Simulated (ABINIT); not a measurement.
# Ta2Ge (P4/mmm) in ABINIT: single point with LDA

Aim: the single point of Ta2Ge with LDA.

Everything below comes from runs of ABINIT 10.8.3 (patched build). Logs are shortened: lines on timing, memory, paths and dates and some standing lists are left out, and cuts for length are marked. The log counts tension as positive stress, the text compression.

### 1 The structure

Symmetry: P4/mmm, No. 123, tetragonal system. The conventional cell has a = 3.104 Å, b = 3.104 Å, c = 5.592 Å, α = 90.00°, β = 90.00°, γ = 90.00°. Around Ta (site symmetry 4mm) lie 1 Ge at 1.73 Å. Ge (site symmetry 4/mmm) has 2 Ta at 1.73 Å as nearest neighbours.

The cell was built by a generator and needn't be a form met in nature.

### 2 Single point, LDA

run.abi

```
# Pseudopotentials
pp_dirpath "./"
pseudos "Ta.hgh, Ge.hgh"

# Structure
acell 5.8651811644 5.8651811644 10.5665298596
rprim
     1.0000000000     0.0000000000     0.0000000000
     0.0000000000     1.0000000000     0.0000000000
     0.0000000000     0.0000000000     1.0000000000
ntypat 2
znucl 73 32
natom 3
typat 1 1 2
xred
     0.5000000000     0.5000000000     0.1899356300
     0.5000000000     0.5000000000     0.8100643700
     0.5000000000     0.5000000000     0.5000000000

# Plane-wave basis
ecut 14.0

# k points
kptopt 1
ngkpt 7 7 4
nshiftk 1
shiftk 0.0 0.0 0.0

# Exchange and correlation
ixc 7

# Bands and occupations
nband 11
occopt 3
tsmear 0.05 eV

# SCF cycle
nstep 100
tolvrs 1.0e-10

# Output
iomode 3
prtwf 0
prtden 0
prteig 0
prtebands 0
enunit 1
prtvol 2
```

Potentials or basis: HGH LDA.

On the command line:

```console
abinit run.abi > log 2>&1
```

run.abo:

```text
.Version 10.8.3 of ABINIT
 Symmetries : space group P4/m m m (#123); Bravais tP (primitive tetrag.)
================================================================================
 Values of the parameters that define the memory need of the present run
     intxc =       0    ionmov =       0      iscf =       7    lmnmax =       6
     lnmax =       6     mgfft =      36  mpssoang =       3    mqgrid =    3001
     natom =       3  nloc_mem =       1    nspden =       1   nspinor =       1
    nsppol =       1      nsym =      16    n1xccc =       0    ntypat =       2
    occopt =       3   xclevel =       1
       mpw =         921          nfft =       14400          nkpt =          30
================================================================================
================================================================================

--------------------------------------------------------------------------------
------------- Echo of variables that govern the present computation ------------
--------------------------------------------------------------------------------
 -outvars: echo values of preprocessed input variables --------
            acell      5.8651811644E+00  5.8651811644E+00  1.0566529860E+01 Bohr
              amu      1.80947900E+02  7.26100000E+01
             ecut      1.40000000E+01 Hartree
           enunit           1
              ixc           7
         kptrlatt        7    0    0      0    7    0      0    0    4
          kptrlen      4.10562682E+01
            natom           3
            nband          11
            ngfft          20      20      36
             nkpt          30
            nstep         100
             nsym          16
           ntypat           2
           occopt           3
           prtden           0
        prtebands           0
           prteig           0
           prtvol           2
            prtwf           0
          spgroup         123
           tolvrs      1.00000000E-10
           tsmear      1.83746611E-03 Hartree
            typat      1  1  2
           xangst      1.5518601040E+00  1.5518601040E+00  1.0620377621E+00
                       1.5518601040E+00  1.5518601040E+00  4.5295290341E+00
                       1.5518601040E+00  1.5518601040E+00  2.7957833981E+00
            xcart      2.9325905822E+00  2.9325905822E+00  2.0069605058E+00
                       2.9325905822E+00  2.9325905822E+00  8.5595693538E+00
                       2.9325905822E+00  2.9325905822E+00  5.2832649298E+00
             xred      5.0000000000E-01  5.0000000000E-01  1.8993563000E-01
                       5.0000000000E-01  5.0000000000E-01  8.1006437000E-01
                       5.0000000000E-01  5.0000000000E-01  5.0000000000E-01
            znucl       73.00000   32.00000

================================================================================

 chkinp: Checking input parameters for consistency.

[... 241 lines left out ...]
   4.28044    6.20097    7.29447
 kpt#   3, nband= 11, wtk=  0.02041, kpt=  0.2857  0.0000  0.0000 (reduced coord)
  -7.30204   -1.91591   -0.80061    0.87911    1.49870    1.55588    3.68254    4.63899
   5.12728    5.15535    6.87934
 kpt#   4, nband= 11, wtk=  0.02041, kpt=  0.4286  0.0000  0.0000 (reduced coord)
  -6.64946   -3.06601    0.03194    1.02496    1.42820    2.33363    3.81620    4.50786
   4.75638    5.61175    6.30518
 kpt#   5, nband= 11, wtk=  0.02041, kpt=  0.1429  0.1429  0.0000 (reduced coord)
  -7.67793   -1.26676   -0.38300   -0.10661    1.06388    1.34042    3.44985    4.37450
   4.84389    5.47838    7.08717
 kpt#   6, nband= 11, wtk=  0.04082, kpt=  0.2857  0.1429  0.0000 (reduced coord)
  -7.09012   -1.79049   -0.46404    0.01903    1.77806    2.00517    3.94180    4.40467
[... 58 lines left out ...]
 kpt#  26, nband= 11, wtk=  0.04082, kpt=  0.2857  0.1429  0.5000 (reduced coord)
  -5.82722   -1.34971   -0.30569   -0.29421    0.84162    1.70541    2.08147    2.66645
   4.00977    4.67272    5.50873
 kpt#  27, nband= 11, wtk=  0.04082, kpt=  0.4286  0.1429  0.5000 (reduced coord)
  -4.93144   -1.84781   -1.05544   -0.17572    0.81009    2.13367    2.28227    2.75509
   4.26887    5.01531    5.30300
 kpt#  28, nband= 11, wtk=  0.02041, kpt=  0.2857  0.2857  0.5000 (reduced coord)
  -5.15076   -1.04524    0.04453    0.13343    0.28288    1.01062    1.56874    3.52707
   3.75530    4.38423    6.10924
 kpt#  29, nband= 11, wtk=  0.04082, kpt=  0.4286  0.2857  0.5000 (reduced coord)
  -4.27335   -1.34632   -0.89920    0.06176    0.69182    0.94721    1.50063    3.31156
   3.42877    5.92660    6.25092
 kpt#  30, nband= 11, wtk=  0.02041, kpt=  0.4286  0.4286  0.5000 (reduced coord)
  -3.40397   -0.82951   -0.80246   -0.70169    0.27719    0.43217    0.81225    2.29755
   6.21210    6.29896    8.73221
 Total charge density [el/Bohr^3]
)     Maximum=    1.8630E-01  at reduced coord.    0.5000    0.5000    0.6667
)Next maximum=    1.8630E-01  at reduced coord.    0.5000    0.5000    0.3333
)     Minimum=    7.6498E-06  at reduced coord.    0.5000    0.5000    0.1944
)Next minimum=    7.6498E-06  at reduced coord.    0.5000    0.5000    0.8056
   Integrated=    1.4000E+01

--- !EnergyTerms
iteration_state     : {dtset: 1, }
comment             : Components of total free energy in Hartree
kinetic             :  1.25789237757751E+01
hartree             :  1.07945495840496E+00
xc                  : -4.49339650008116E+00
Ewald energy        : -1.70398317285502E+01
psp_core            :  3.43204528031365E+00
local_psp           : -3.87340544864801E+00
non_local_psp       : -5.20124703109711E+00
internal            : -1.35174566938828E+01
'-kT*entropy'       : -5.25482536878126E-04
total_energy        : -1.35179821764197E+01
total_energy_eV     : -3.67843034268843E+02
band_energy         : -2.01291386226609E-01
...

 Cartesian components of stress tensor (hartree/bohr^3)
  sigma(1 1)=  4.58237135E-04  sigma(3 2)=  0.00000000E+00
  sigma(2 2)=  4.58237135E-04  sigma(3 1)=  0.00000000E+00
  sigma(3 3)= -1.05050885E-02  sigma(2 1)=  0.00000000E+00

-Cartesian components of stress tensor (GPa)         [Pressure=  9.4036E+01 GPa]
- sigma(1 1)=  1.34818020E+01  sigma(3 2)=  0.00000000E+00
- sigma(2 2)=  1.34818020E+01  sigma(3 1)=  0.00000000E+00
- sigma(3 3)= -3.09070375E+02  sigma(2 1)=  0.00000000E+00

== END DATASET(S) ==============================================================
================================================================================

 -outvars: echo values of variables after computation  --------
            acell      5.8651811644E+00  5.8651811644E+00  1.0566529860E+01 Bohr
           etotal     -1.3517982176E+01
            fcart     -0.0000000000E+00 -0.0000000000E+00 -4.9889084434E-01
                      -0.0000000000E+00 -0.0000000000E+00  4.9889084434E-01
                      -0.0000000000E+00 -0.0000000000E+00  3.7007434154E-17
           strten      4.5823713519E-04  4.5823713519E-04 -1.0505088528E-02
                       0.0000000000E+00  0.0000000000E+00  0.0000000000E+00
           xangst      1.5518601040E+00  1.5518601040E+00  1.0620377621E+00
                       1.5518601040E+00  1.5518601040E+00  4.5295290341E+00
                       1.5518601040E+00  1.5518601040E+00  2.7957833981E+00
             xred      5.0000000000E-01  5.0000000000E-01  1.8993563000E-01
                       5.0000000000E-01  5.0000000000E-01  8.1006437000E-01
                       5.0000000000E-01  5.0000000000E-01  5.0000000000E-01
 Calculation completed.
```

Wall time 10 s (1 thread of Intel Xeon 6975P-C (Granite Rapids), shared host); peak memory 0.06 GiB.

What came out:

```
Free energy                                           : -367.8430 eV
Pressure                                              : 94.0 GPa
Largest force                                         : 25.654 eV/Å
Band gap on the k mesh                                : none (metal or under the smearing width)
Valence electrons inside the program's atomic spheres : Ta 2.34; Ge 2.63
```

Forces on the atoms (eV/Å):
```
Ta    0.000   0.000 -25.654
Ta    0.000   0.000  25.654
Ge    0.000   0.000   0.000
```

Stress tensor (GPa, compression positive):
```
-13.48   0.00   0.00
  0.00 -13.48   0.00
  0.00   0.00 309.07
```

Caveat: the pressure on the cell as given is tens of GPa; HGH potentials are hard and often keep d shells in the core, so these values are rough; forces of over 1 eV/Å show positions far from the minimum, so gaps and moduli don't describe the material at rest. The run has no spin-orbit coupling, so splittings on Ta are missing.
